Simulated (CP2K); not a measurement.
# CH7ClGaSi− (SMILES [SiH3][CH2][GaH2-][Cl]) at GFN1-xTB

Aim: the energy difference between two shapes of CH7ClGaSi− at GFN1-xTB, from 2 runs. 

Program for the calculation: CP2K 2026.2.

4 further runs of the same task are left out: 4 set aside as unsound or not needed.

## Step 1: The molecule

The species is CH7ClGaSi− (11 atoms), meant as a singlet with charge -1. As SMILES, `[SiH3][CH2][GaH2-][Cl]`. Geometry: a GFN2-xTB relaxation, a rough one for these elements and not checked as a minimum. This is one conformer, not always the lowest.

Bond lengths: Si1–C2 1.879 Å, C2–Ga3 2.046 Å, Ga3–Cl4 2.132 Å, Si1–H5 1.469 Å, Si1–H6 1.485 Å, Si1–H7 1.472 Å, C2–H8 1.098 Å, C2–H9 1.099 Å, Ga3–H10 1.575 Å, Ga3–H11 1.582 Å. Some angles: Si1–C2–Ga3 109.9°, C2–Ga3–Cl4 109.8°, Si1–C2–H8 108.7°, Si1–C2–H9 109.0°, Ga3–C2–H8 111.3°, Ga3–C2–H9 111.7°, C2–Si1–H5 113.6°, C2–Si1–H6 111.0°, C2–Si1–H7 112.8°, C2–Ga3–H10 112.7°.

## Step 2: A single-point energy at GFN1-xTB

Contents of calc.inp:

```
&FORCE_EVAL
  METHOD QUICKSTEP
  &DFT
    CHARGE -1
    &QS
      METHOD XTB
      EPS_DEFAULT 1.0E-10
      &XTB
        GFN_TYPE TBLITE
        &TBLITE
          METHOD GFN1
        &END TBLITE
        CHECK_ATOMIC_CHARGES F
      &END XTB
    &END QS
    &POISSON
      PERIODIC NONE
      POISSON_SOLVER ANALYTIC
    &END POISSON
    &SCF
      SCF_GUESS ATOMIC
      EPS_SCF 1.0E-06
      MAX_SCF 150
      ADDED_MOS 2
      &DIAGONALIZATION
        ALGORITHM STANDARD
      &END DIAGONALIZATION
      &MIXING
        METHOD DIRECT_P_MIXING
        ALPHA 0.4
      &END MIXING
      &SMEAR ON
        METHOD FERMI_DIRAC
        ELECTRONIC_TEMPERATURE [K] 300
      &END SMEAR
    &END SCF
    ! extra output
    &PRINT
      &MOMENTS
        PERIODIC F
        REFERENCE COM
        MAX_MOMENT 1
      &END MOMENTS
      &MO ON
        ENERGIES T
        OCCUPATION_NUMBERS T
        NDIGITS 6
        &EACH
          QS_SCF 0
        &END EACH
        ADD_LAST NUMERIC
      &END MO
      &HIRSHFELD OFF
      &END HIRSHFELD
    &END PRINT
  &END DFT
  &SUBSYS
    &CELL
      ABC 15.5 17.2 16.1
      PERIODIC NONE
    &END CELL
    &COORD
      UNIT bohr
      Si    -0.7594053     2.8939833     0.4156264
      C     -0.6982916    -0.4984909     1.4593599
      Ga     1.3344112    -2.6147196    -1.0568671
      Cl    -0.7693831    -3.0807260    -4.4611521
      H     -2.0399405     3.2868951    -2.0151661
      H     -2.1481462     4.4883830     2.2616998
      H      1.7805189     4.0140429     0.2491604
      H      0.1229456    -0.5953393     3.3618417
      H     -2.6507755    -1.1841591     1.6399610
      H      3.9177235    -1.3395702    -1.8042727
      H      1.9103241    -5.3702993    -0.0501722
    &END COORD
    &TOPOLOGY
      &CENTER_COORDINATES
      &END CENTER_COORDINATES
    &END TOPOLOGY
  &END SUBSYS
&END FORCE_EVAL

&GLOBAL
  PROJECT calc
  RUN_TYPE ENERGY
  PRINT_LEVEL MEDIUM
&END GLOBAL
```

On the command line:

```bash
$ OMP_NUM_THREADS=1 cp2k.psmp calc.inp > calc.out
```

The log of the run:

```text
CP2K| version string:                                       CP2K version 2026.2
[...]
 GLOBAL| Method name                                                        CP2K
[...]
 GLOBAL| Run type                                                         ENERGY
[...]
                             - Atoms:                                         11
[...]
                             - Spherical basis functions:                     45
[...]
 Number of electrons:                                                         26
[...]
  *** SCF run converged in    11 steps ***
[...]
  Fermi energy:                                                -0.07466665012426
[...]
 TB_DIPOLE| Moment [Debye]         -0.40128017       0.04605442       0.83433936
 TB_DIPOLE| Derivative [a.u.]       0.00000000       0.00000000       0.00000000
[...]
 ENERGY| Total FORCE_EVAL ( QS ) energy [hartree]            -13.643019438444322
[...]
```

It took 0.46 s on 1 thread of Arm Neoverse N1, shared host; peak memory 0.14 GiB.

## Step 3: The distorted shape

Contents of gas.inp:

```
&GLOBAL
  PROJECT_NAME gas
  RUN_TYPE ENERGY
  PRINT_LEVEL MEDIUM
&END GLOBAL
&FORCE_EVAL
  METHOD QS
  &DFT
    CHARGE -1
    ! Quickstep
    &QS
      METHOD XTB
      EPS_DEFAULT 1.0E-10
      &XTB
        GFN_TYPE TBLITE
        &TBLITE
          METHOD GFN1
        &END TBLITE
        CHECK_ATOMIC_CHARGES F
      &END XTB
    &END QS
    ! no periodic images
    &POISSON
      PERIODIC NONE
      POISSON_SOLVER ANALYTIC
    &END POISSON
    ! SCF settings
    &SCF
      SCF_GUESS ATOMIC
      EPS_SCF 1.0E-06
      MAX_SCF 150
      ADDED_MOS 2
      &DIAGONALIZATION
        ALGORITHM STANDARD
      &END DIAGONALIZATION
      &MIXING
        METHOD DIRECT_P_MIXING
        ALPHA 0.4
      &END MIXING
      &SMEAR ON
        METHOD FERMI_DIRAC
        ELECTRONIC_TEMPERATURE [K] 300
      &END SMEAR
    &END SCF
    ! extra output
    &PRINT
      &MOMENTS
        PERIODIC F
        REFERENCE COM
        MAX_MOMENT 1
      &END MOMENTS
      &MO ON
        ENERGIES T
        OCCUPATION_NUMBERS T
        NDIGITS 6
        &EACH
          QS_SCF 0
        &END EACH
        ADD_LAST NUMERIC
      &END MO
      &HIRSHFELD OFF
      &END HIRSHFELD
    &END PRINT
  &END DFT
  ! atoms, cell and kinds
  &SUBSYS
    &CELL
      ABC 15.5 17.3 16.2
      PERIODIC NONE
    &END CELL
    &COORD
      UNIT bohr
      Si    -0.8159743     2.6334014     0.5474404
      C     -0.7750107    -0.4218266     1.4004609
      Ga     1.3957649    -2.7604269    -1.1397146
      Cl    -0.8119492    -3.2792739    -4.4934267
      H     -2.1679448     3.3384695    -1.7083578
      H     -1.9147555     4.4352552     2.2072039
      H      1.7640291     3.8791599     0.3060978
      H      0.3877227    -0.8185179     3.3938895
      H     -2.6434358    -1.2552279     1.5002876
      H      3.9805664    -1.1450436    -1.8770309
      H      1.9538048    -5.4899794    -0.3631449
    &END COORD
    &TOPOLOGY
      &CENTER_COORDINATES
      &END CENTER_COORDINATES
    &END TOPOLOGY
  &END SUBSYS
&END FORCE_EVAL
```

On the command line:

```bash
$ OMP_NUM_THREADS=1 cp2k.psmp -i gas.inp > gas.out 2>&1
```

The log of the run:

```text
CP2K| version string:                                       CP2K version 2026.2
[...]
 GLOBAL| Method name                                                        CP2K
[...]
 GLOBAL| Run type                                                         ENERGY
[...]
                             - Atoms:                                         11
[...]
                             - Spherical basis functions:                     45
[...]
 Number of electrons:                                                         26
[...]
  *** SCF run converged in    10 steps ***
[...]
  Fermi energy:                                                -0.06565733553074
[...]
 TB_DIPOLE| Moment [Debye]         -0.24398233      -1.48053491       0.85878682
 TB_DIPOLE| Derivative [a.u.]       0.00000000       0.00000000       0.00000000
[...]
 ENERGY| Total FORCE_EVAL ( QS ) energy [hartree]            -13.617227899610441
[...]
```

Wall time 0.44 s (1 thread of Arm Neoverse N1, shared host); peak memory 0.14 GiB.

## Step 4: Results

Level: GFN1-xTB.

```
                              quantity         value
             first shape: total energy  -13.64302 Eh
              first shape: HOMO energy      -6.70 eV
              first shape: LUMO energy      -1.14 eV
            first shape: HOMO–LUMO gap       5.57 eV
         distorted shape: total energy  -13.61723 Eh
          distorted shape: HOMO energy      -6.77 eV
          distorted shape: LUMO energy      -0.89 eV
        distorted shape: HOMO–LUMO gap       5.88 eV
energy change with the atoms displaced      0.702 eV
```

**Reading.** With the atoms displaced the energy rises by 0.70 eV (67.7 kJ/mol). The first shape isn't relaxed at this level, so the change isn't measured from a minimum.
